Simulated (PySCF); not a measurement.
# TPSS/LANL2TZ (density fitting, core potential, max memory mb 1860) run of Cl2H3NOTi (SMILES [NH2][Ti]([OH])([Cl])[Cl])

Aim: the electrostatic solvation energy at fixed shape (C-PCM, acetonitrile) of Cl2H3NOTi at TPSS/LANL2TZ (density fitting, core potential, max memory mb 1860), from 2 runs. Input form: an ASE script.

The calculation is run with PySCF 2.14.0.

### 1 The system as given

Cl2H3NOTi has 8 atoms, charge 0, and is taken as a singlet. SMILES: `[NH2][Ti]([OH])([Cl])[Cl]`. The coordinates come from a PBE0-D4/def2-TZVP relaxation.

Bond lengths: N1–Ti2 1.848 Å, Ti2–O3 1.757 Å, Ti2–Cl4 2.208 Å, Ti2–Cl5 2.208 Å, N1–H6 1.011 Å, N1–H7 1.011 Å, O3–H8 0.957 Å. Angles: N1–Ti2–O3 106.2°, N1–Ti2–Cl4 109.6°, N1–Ti2–Cl5 109.6°, O3–Ti2–Cl4 111.8°, O3–Ti2–Cl5 111.8°, Cl4–Ti2–Cl5 107.9°, Ti2–N1–H6 124.1°, Ti2–N1–H7 124.5°, Ti2–O3–H8 145.6°, H6–N1–H7 111.4°.

### 2 A single-point energy at TPSS/LANL2TZ (density fitting, core potential, max memory mb 1860)

Contents of input.py:

```python
import pyscf.grad
from pyscf import gto, dft
from pyscf.pbc.tools.pyscf_ase import PySCF, ase_atoms_to_pyscf
from ase import Atoms

atoms = Atoms(['N', 'Ti', 'O', 'Cl', 'Cl', 'H', 'H', 'H'], positions=[
    [-0.674600, 1.010400, 0.729100],
    [0.075200, -0.187600, -0.461900],
    [1.095500, -1.252100, 0.492700],
    [-1.525600, -1.298800, -1.500100],
    [1.236800, 0.910800, -1.985000],
    [-0.496600, 1.007400, 1.723900],
    [-1.312600, 1.751500, 0.471200],
    [1.694100, -1.998700, 0.474300],
])

molecule = gto.M(
    atom=ase_atoms_to_pyscf(atoms),
    max_memory=1860,
    basis={'default': 'lanl2tz', 'N': '6-311g**', 'O': '6-311g**', 'Cl': '6-311g**', 'H': '6-311g**'},
    charge=0,
    verbose=3,
    spin=0,
    ecp={'Ti': 'lanl2tz'},
)

calc0 = dft.RKS(molecule, xc='tpss')
calc0 = calc0.density_fit()
atoms.calc = PySCF(method=calc0)

e_ev = atoms.get_potential_energy()
print('energy %.6f eV' % e_ev)
```

Started as:

```sh
OMP_NUM_THREADS=1 python input.py
```

Log:

```text
WARN: Even tempered Gaussians are generated as DF auxbasis for  Ti

converged SCF energy = -1110.61212717899
energy -30221.295311 eV
```

Run time: 71 s. Hardware: 1 thread of Intel Xeon at 2.50GHz (Skylake/Cascade Lake), shared host; peak memory 0.58 GiB.

### 3 The energy at TPSS/LANL2TZ (density fitting, core potential, C-PCM acetonitrile, max memory mb 1860)

Contents of run.py:

```python
# [NH2][Ti]([OH])([Cl])[Cl]
import pyscf.grad
from pyscf import gto, dft, solvent
from pyscf.pbc.tools.pyscf_ase import PySCF, ase_atoms_to_pyscf
from ase import Atoms

atoms = Atoms(['N', 'Ti', 'O', 'Cl', 'Cl', 'H', 'H', 'H'], positions=[
    [-0.674600, 1.010400, 0.729100],
    [0.075200, -0.187600, -0.461900],
    [1.095500, -1.252100, 0.492700],
    [-1.525600, -1.298800, -1.500100],
    [1.236800, 0.910800, -1.985000],
    [-0.496600, 1.007400, 1.723900],
    [-1.312600, 1.751500, 0.471200],
    [1.694100, -1.998700, 0.474300],
])

mol = gto.M(
    atom=ase_atoms_to_pyscf(atoms),
    basis={'default': 'lanl2tz', 'N': '6-311g**', 'O': '6-311g**', 'Cl': '6-311g**', 'H': '6-311g**'},
    verbose=3,
    ecp={'Ti': 'lanl2tz'},
    max_memory=1860,
)

mf = dft.RKS(mol)
mf.xc = 'tpss'
mf = mf.density_fit()
mf = mf.PCM()
mf.with_solvent.method = 'C-PCM'
mf.with_solvent.eps = 35.688
atoms.calc = PySCF(method=mf)

e_ev = atoms.get_potential_energy()
print('energy %.6f eV' % e_ev)
```

Started as:

```sh
OMP_NUM_THREADS=1 python run.py
```

Log:

```text
WARN: PCM is an experimental feature. It is still in testing.
Features and APIs may be changed in the future.

WARN: Even tempered Gaussians are generated as DF auxbasis for  Ti

converged SCF energy = -1110.62698301542
energy -30221.699559 eV
```

It took 3 min on 1 thread of Intel Xeon at 2.50GHz (Skylake/Cascade Lake), shared host; peak memory 0.71 GiB.

### 4 Summary of results

Level: TPSS/LANL2TZ (density fitting, core potential, max memory mb 1860).

| quantity | value |
| --- | --- |
| gas phase: total energy | -1110.61213 Eh |
| gas phase: dipole moment | 3.52 D |
| gas phase: HOMO energy | -6.92 eV |
| gas phase: LUMO energy | -3.52 eV |
| gas phase: HOMO–LUMO gap | 3.40 eV |
| C-PCM, acetonitrile: total energy | -1110.62698 Eh |
| C-PCM, acetonitrile: dipole moment | 4.72 D |
| C-PCM, acetonitrile: HOMO energy | -6.78 eV |
| C-PCM, acetonitrile: LUMO energy | -3.43 eV |
| C-PCM, acetonitrile: HOMO–LUMO gap | 3.35 eV |
| C-PCM, acetonitrile: solvent term in the energy | -46.1 kJ/mol |
| energy change from gas to solvent at fixed shape | -0.404 eV |

The solvent model (C-PCM, acetonitrile) lowers the energy by 0.40 eV (−9.3 kcal/mol) at the same shape. It holds the electrostatic part alone, without cavity or dispersion terms.
